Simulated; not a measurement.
**H5OSn with multiplicity 2: two geometries relaxed**

Aim: relax the geometries before and after the reaction (atom abstraction by a radical), and see whether they are two minima and how far apart in energy. Meant to form: H2–O6; to break: Sn1–H2. The start is a guess near the saddle point, from which both ends are pulled out.

Method: UKS PBE/def2-SVP.

### Step 1. The system as given

Bond lengths: Sn1–H2 1.990 Å, Sn1–H3 1.740 Å, Sn1–H4 1.739 Å, Sn1–H5 1.739 Å, O6–H7 1.010 Å. Angles: H2–Sn1–H3 109.4°, H2–Sn1–H4 109.5°, H2–Sn1–H5 109.5°, H3–Sn1–H4 109.5°, H3–Sn1–H5 109.5°, H4–Sn1–H5 109.5°.

Coordinates:

```xyz
7

Sn    0.0000    0.0000    0.0000
H     0.0000    0.0000    1.9900
H     1.6408    0.0000   -0.5794
H    -0.8195    1.4198   -0.5794
H    -0.8195   -1.4198   -0.5794
O     0.0000    0.0000    3.3000
H    -0.5144   -0.8011    3.6371
```

### Step 2. A restrained relaxation towards end A

Springs on the bonds that form and break draw the guess towards this end; the thresholds are loose.

input.yaml reads:

```yaml
crystal:
  periodic: [false, false, false]
  atoms:
    - { symbol: Sn, position_ang: [0.0, 0.0, 0.0] }
    - { symbol: H, position_ang: [0.0, 0.0, 1.99] }
    - { symbol: H, position_ang: [1.6408, 0.0, -0.5794] }
    - { symbol: H, position_ang: [-0.8195, 1.4198, -0.5794] }
    - { symbol: H, position_ang: [-0.8195, -1.4198, -0.5794] }
    - { symbol: O, position_ang: [0.0, 0.0, 3.3] }
    - { symbol: H, position_ang: [-0.5144, -0.8011, 3.6371] }
magnetization:
  spin_polarized: true
  initial_magnetization: 1
basis:
  gaussian: { orbitals: def2-SVP }
hamiltonian:
  xc: pbe
relax:
  f_tol: 0.15
  max_steps: 25
  restrain:
    - { distance: [1, 5], at: 2.21, k: 30.0 }
    - { distance: [0, 1], at: 1.74, k: 30.0 }
```

The run is started by

```console
$ dft run input.yaml --threads 1 --pin off --max-ram 2048MiB --backend cpu --events-out ev --progress --plain --runs-dir out
```

Standard output (excerpt; [...] marks lines left out):

```text
Warning: RAYON_NUM_THREADS=1 ignored (pool sized by the plan → 1); use --threads N
[...]
Functional definition: PBE
[...]
724 factors; their error is unknown
[...]
mean field -7952.65586685 eV, -292.2547126031 hartree, gradient 2.2e-5 eV, S^2 0.752539; 1 other end points of the search recorded, 0 dependent functions left out
[...]
reference -7952.65590770 eV, -292.2547141040 hartree; 18, 17 occupied and 47, 48 virtual orbitals, 724 factors
relax step   1: F+E_penalty+E_count = -7952.65586685 eV  Δ(F+E_penalty+E_count) = +0.000e0 eV  max|allowed force component| = 2.813e0 eV/Å  E_restraint = 13.08750000 eV  max|allowed force component, restraints' pulls added| = 3.169e1 eV/Å  Δτ_max = 0.0000 Å  (42 SCF iters, accepted)
[...]
relax step   7: F+E_penalty+E_count = -7951.79493271 eV  Δ(F+E_penalty+E_count) = +3.531e-3 eV  max|allowed force component| = 3.235e-1 eV/Å  E_restraint = 0.00103234 eV  max|allowed force component, restraints' pulls added| = 4.950e-1 eV/Å  Δτ_max = 0.1726 Å  (88 SCF iters, rejected (line search))
[...]
relax step   8: F+E_penalty+E_count = -7951.79983389 eV  Δ(F+E_penalty+E_count) = -1.370e-3 eV  max|allowed force component| = 3.240e-1 eV/Å  E_restraint = 0.00257174 eV  max|allowed force component, restraints' pulls added| = 1.213e-1 eV/Å  Δτ_max = 0.0842 Å  (84 SCF iters, accepted)
  distance H 1 - O 5 = 2.1970 Å
  distance Sn 0 - H 1 = 1.7388 Å
724 factors; their error is unknown
[...]
mean field -7951.79983389 eV, -292.2232539721 hartree, gradient 7.2e-8 eV, S^2 0.751778; 4 other end points of the search recorded, 0 dependent functions left out
[...]
reference -7951.79987345 eV, -292.2232554259 hartree; 18, 17 occupied and 47, 48 virtual orbitals, 724 factors
Total energy: -7951.79987345 eV, -292.2232554259 hartree
Atom 0 at     0.017230     0.029606    -0.095348 Å, force    -0.008154    -0.014169     0.026503 eV/Å
Atom 1 at     0.058355     0.108548     1.641181 Å, force     0.000483     0.000377     0.263932 eV/Å
Atom 2 at     1.631806    -0.008052    -0.698204 Å, force    -0.003246     0.000830     0.010591 eV/Å
Atom 3 at    -0.820050     1.408571    -0.703262 Å, force     0.002438    -0.002336     0.009665 eV/Å
Atom 4 at    -0.814647    -1.411543    -0.554424 Å, force     0.000787     0.001143    -0.005181 eV/Å
Atom 5 at    -0.023814    -0.048845     3.830955 Å, force    -0.061833    -0.093238    -0.323974 eV/Å
Atom 6 at    -0.561480    -0.879385     3.768003 Å, force     0.069527     0.107392     0.018464 eV/Å
Dipole moment:    -0.163222    -0.250625    -0.200367 e Å
```

Run time: 45 s. Hardware: 1 thread of Arm Neoverse V1, shared host; peak memory 0.14 GiB.

Relaxation path:

| step | energy from step 1 (eV) | largest force component (eV/Å) |
| --- | --- | --- |
| 1 | 0.0000 | 2.8126 |
| 2 | 0.5831 | 1.0105 |
| 3 | 0.8246 | 1.2139 |
| 4 | 0.8643 | 0.3028 |
| 5 | 0.8614 | 0.2914 |
| 6 | 0.8574 | 0.3004 |
| 7x | 0.8609 | 0.3235 |
| 8 | 0.8560 | 0.3240 |

Step 1 is the start. 1 step was tried and not accepted (7; marked x where the table lists them). Energies and forces in the table leave out the springs, which the log lists apart; the run stops on the force with the springs' pull added.

After: Bond lengths: Sn1–H2 1.739 Å, Sn1–H3 1.724 Å, Sn1–H4 1.724 Å, Sn1–H5 1.726 Å, O6–H7 0.991 Å. Angles: H2–Sn1–H3 109.2°, H2–Sn1–H4 109.1°, H2–Sn1–H5 108.4°, H3–Sn1–H4 110.4°, H3–Sn1–H5 109.9°, H4–Sn1–H5 109.9°.

### Step 3. End point A

It starts where the restrained run ended.

input.yaml reads:

```yaml
crystal:
  periodic: [false, false, false]
  atoms:
    - { symbol: Sn, position_ang: [0.01723, 0.029606, -0.095348] }
    - { symbol: H, position_ang: [0.058355, 0.108548, 1.641181] }
    - { symbol: H, position_ang: [1.631806, -0.008052, -0.698204] }
    - { symbol: H, position_ang: [-0.82005, 1.408571, -0.703262] }
    - { symbol: H, position_ang: [-0.814647, -1.411543, -0.554424] }
    - { symbol: O, position_ang: [-0.023814, -0.048845, 3.830955] }
    - { symbol: H, position_ang: [-0.56148, -0.879385, 3.768003] }
magnetization:
  spin_polarized: true
  initial_magnetization: 1
basis:
  gaussian: { orbitals: def2-SVP }
hamiltonian:
  xc: pbe
relax:
  f_tol: 0.03
  max_steps: 50
```

The run is started by

```console
$ dft run input.yaml --threads 1 --pin off --max-ram 2048MiB --backend cpu --events-out ev --progress --plain --runs-dir out
```

Standard output (excerpt; [...] marks lines left out):

```text
Warning: RAYON_NUM_THREADS=1 ignored (pool sized by the plan → 1); use --threads N
[...]
[... 1 set-up line as earlier in the session ...]
[...]
724 factors; their error is unknown
[...]
mean field -7951.79983439 eV, -292.2232539903 hartree, gradient 1.8e-7 eV, S^2 0.751778; 3 other end points of the search recorded, 0 dependent functions left out
[...]
reference -7951.79987394 eV, -292.2232554438 hartree; 18, 17 occupied and 47, 48 virtual orbitals, 724 factors
relax step   1: F+E_penalty+E_count = -7951.79983439 eV  Δ(F+E_penalty+E_count) = +0.000e0 eV  max|allowed force component| = 3.240e-1 eV/Å  Δτ_max = 0.0000 Å  (165 SCF iters, accepted)
[...]
relax step   4: F+E_penalty+E_count = -7952.35932293 eV  Δ(F+E_penalty+E_count) = -3.779e-1 eV  max|allowed force component| = 2.453e0 eV/Å  Δτ_max = 0.1953 Å  (33 SCF iters, accepted)
[...]
relax step  10: F+E_penalty+E_count = -7953.57709523 eV  Δ(F+E_penalty+E_count) = +6.310e-2 eV  max|allowed force component| = 2.129e0 eV/Å  Δτ_max = 0.1988 Å  (32 SCF iters, rejected (line search))
[...]
relax step  13: F+E_penalty+E_count = -7953.72379740 eV  Δ(F+E_penalty+E_count) = -1.036e-2 eV  max|allowed force component| = 1.042e0 eV/Å  Δτ_max = 0.1462 Å  (32 SCF iters, accepted)
[...]
relax step  14: F+E_penalty+E_count = -7953.79996553 eV  Δ(F+E_penalty+E_count) = -7.617e-2 eV  max|allowed force component| = 2.681e-1 eV/Å  Δτ_max = 0.2000 Å  (32 SCF iters, accepted)
[...]
relax step  15: F+E_penalty+E_count = -7953.80626408 eV  Δ(F+E_penalty+E_count) = -6.299e-3 eV  max|allowed force component| = 2.220e-1 eV/Å  Δτ_max = 0.0711 Å  (29 SCF iters, accepted)
[...]
724 factors; their error is unknown
mean field -7953.80604903 eV, -292.2969810185 hartree, gradient 1.2e-5 eV, S^2 0.751046; 0 other end points of the search recorded, 0 dependent functions left out
[...]
reference -7953.80608906 eV, -292.2969824897 hartree; 18, 17 occupied and 47, 48 virtual orbitals, 724 factors
```

### Step 4. The output, continued: end point A relaxed

The log, continued (excerpt; [...] marks lines left out):

```text
relax step  16: F+E_penalty+E_count = -7953.80604903 eV  Δ(F+E_penalty+E_count) = +2.150e-4 eV  max|allowed force component| = 1.288e0 eV/Å  Δτ_max = 0.1942 Å  (32 SCF iters, rejected (line search))
[...]
relax step  18: F+E_penalty+E_count = -7953.83238700 eV  Δ(F+E_penalty+E_count) = -1.472e-2 eV  max|allowed force component| = 4.906e-1 eV/Å  Δτ_max = 0.0976 Å  (28 SCF iters, accepted)
[...]
relax step  20: F+E_penalty+E_count = -7953.86894503 eV  Δ(F+E_penalty+E_count) = -6.481e-3 eV  max|allowed force component| = 6.980e-2 eV/Å  Δτ_max = 0.1466 Å  (28 SCF iters, accepted)
[...]
relax step  22: F+E_penalty+E_count = -7953.87119189 eV  Δ(F+E_penalty+E_count) = -2.247e-3 eV  max|allowed force component| = 4.849e-2 eV/Å  Δτ_max = 0.0536 Å  (25 SCF iters, accepted)
[...]
reference -7953.87360824 eV, -292.2994637737 hartree; 18, 17 occupied and 47, 48 virtual orbitals, 724 factors
Total energy: -7953.87360824 eV, -292.2994637737 hartree
Atom 0 at    -0.171609     0.260306    -0.007635 Å, force    -0.003838     0.007208     0.014739 eV/Å
Atom 1 at     0.095219     0.442711     3.149518 Å, force    -0.001839    -0.002524    -0.000953 eV/Å
Atom 2 at     1.541334     0.055775    -0.219105 Å, force     0.013801    -0.000890    -0.002729 eV/Å
Atom 3 at    -0.791920     1.120941    -1.410918 Å, force    -0.004711     0.005461    -0.012561 eV/Å
Atom 4 at    -0.908468    -1.321634    -0.019920 Å, force    -0.005103    -0.010261     0.000672 eV/Å
Atom 5 at     0.286075    -0.445294     2.789182 Å, force     0.000966    -0.002653     0.000847 eV/Å
Atom 6 at    -0.563231    -0.913905     2.907779 Å, force     0.000723     0.003659    -0.000014 eV/Å
Dipole moment:    -0.267650     0.090889     0.517816 e Å
```

Run time: 68 s. Hardware: 1 thread of Arm Neoverse V1, shared host; peak memory 0.14 GiB.

Step by step:

| step | energy from step 1 (eV) | largest force component (eV/Å) |
| --- | --- | --- |
| 1 | 0.0000 | 0.3240 |
| 2 | -0.0879 | 0.7208 |
| 3 | -0.1816 | 1.6464 |
| 4 | -0.5595 | 2.4532 |
| 5 | -1.2733 | 2.3328 |
| 6x | -1.0416 | 9.9895 |
| 7 | -1.6101 | 2.0138 |
| 8 | -1.7627 | 0.4271 |
| 9 | -1.8404 | 0.3005 |
| 10x | -1.7773 | 2.1293 |
| 11 | -1.8819 | 0.3611 |
| 12 | -1.9136 | 0.3035 |
| 13 | -1.9240 | 1.0422 |
| 14 | -2.0001 | 0.2681 |
| 15 | -2.0064 | 0.2220 |
| 16x | -2.0062 | 1.2884 |
| 17 | -2.0178 | 0.1816 |
| 18 | -2.0326 | 0.4906 |
| 19 | -2.0626 | 0.0729 |
| 20 | -2.0691 | 0.0698 |
| 21x | -2.0110 | 1.6965 |
| 22 | -2.0714 | 0.0485 |
| 23x | -2.0713 | 0.2117 |
| 24 | -2.0731 | 0.0468 |
| 25 | -2.0734 | 0.1450 |
| 26 | -2.0737 | 0.0147 |

Step 1 is the start. 5 steps were tried and not accepted (6, 10, 16, 21, 23; marked x where the table lists them).

After: Bond lengths: Sn1–H3 1.738 Å, Sn1–H4 1.759 Å, Sn1–H5 1.745 Å, H2–O6 0.977 Å, O6–H7 0.977 Å. Angles: H3–Sn1–H4 107.9°, H3–Sn1–H5 108.0°, H4–Sn1–H5 106.8°, H2–O6–H7 102.8°.

Pairs that crossed the distance rule for bonds on the way: came closer H2–O6; moved apart Sn1–H2.

### Step 5. Pulling towards end B

Springs on the bonds that form and break draw the guess towards this end; the thresholds are loose.

input.yaml reads:

```yaml
crystal:
  periodic: [false, false, false]
  atoms:
    - { symbol: Sn, position_ang: [0.0, 0.0, 0.0] }
    - { symbol: H, position_ang: [0.0, 0.0, 1.99] }
    - { symbol: H, position_ang: [1.6408, 0.0, -0.5794] }
    - { symbol: H, position_ang: [-0.8195, 1.4198, -0.5794] }
    - { symbol: H, position_ang: [-0.8195, -1.4198, -0.5794] }
    - { symbol: O, position_ang: [0.0, 0.0, 3.3] }
    - { symbol: H, position_ang: [-0.5144, -0.8011, 3.6371] }
magnetization:
  spin_polarized: true
  initial_magnetization: 1
basis:
  gaussian: { orbitals: def2-SVP }
hamiltonian:
  xc: pbe
relax:
  f_tol: 0.15
  max_steps: 25
  restrain:
    - { distance: [1, 5], at: 1.01, k: 30.0 }
    - { distance: [0, 1], at: 2.94, k: 30.0 }
```

The run is started by

```console
$ dft run input.yaml --threads 1 --pin off --max-ram 2048MiB --backend cpu --events-out ev --progress --plain --runs-dir out
```

Standard output (excerpt; [...] marks lines left out):

```text
Warning: RAYON_NUM_THREADS=1 ignored (pool sized by the plan → 1); use --threads N
[...]
[... 1 set-up line as earlier in the session ...]
[...]
724 factors; their error is unknown
[...]
mean field -7952.65586685 eV, -292.2547126031 hartree, gradient 2.2e-5 eV, S^2 0.752539; 1 other end points of the search recorded, 0 dependent functions left out
[...]
reference -7952.65590770 eV, -292.2547141040 hartree; 18, 17 occupied and 47, 48 virtual orbitals, 724 factors
relax step   1: F+E_penalty+E_count = -7952.65586685 eV  Δ(F+E_penalty+E_count) = +0.000e0 eV  max|allowed force component| = 2.813e0 eV/Å  E_restraint = 14.88750000 eV  max|allowed force component, restraints' pulls added| = 4.031e1 eV/Å  Δτ_max = 0.0000 Å  (42 SCF iters, accepted)
[...]
relax step  10: F+E_penalty+E_count = -7953.65871981 eV  Δ(F+E_penalty+E_count) = -1.996e-3 eV  max|allowed force component| = 6.740e-1 eV/Å  E_restraint = 0.00402567 eV  max|allowed force component, restraints' pulls added| = 2.108e-1 eV/Å  Δτ_max = 0.0718 Å  (29 SCF iters, accepted)
[...]
relax step  12: F+E_penalty+E_count = -7953.68560206 eV  Δ(F+E_penalty+E_count) = -2.930e-2 eV  max|allowed force component| = 7.976e-1 eV/Å  E_restraint = 0.00299020 eV  max|allowed force component, restraints' pulls added| = 4.648e-1 eV/Å  Δτ_max = 0.1125 Å  (29 SCF iters, accepted)
[...]
relax step  13: F+E_penalty+E_count = -7953.72275477 eV  Δ(F+E_penalty+E_count) = -3.715e-2 eV  max|allowed force component| = 7.508e-1 eV/Å  E_restraint = 0.00278221 eV  max|allowed force component, restraints' pulls added| = 4.771e-1 eV/Å  Δτ_max = 0.1687 Å  (32 SCF iters, accepted)
  distance H 1 - O 5 = 0.9964 Å
  distance Sn 0 - H 1 = 2.9386 Å
[...]
724 factors; their error is unknown
```

(Part 1 of 2 ends here.)
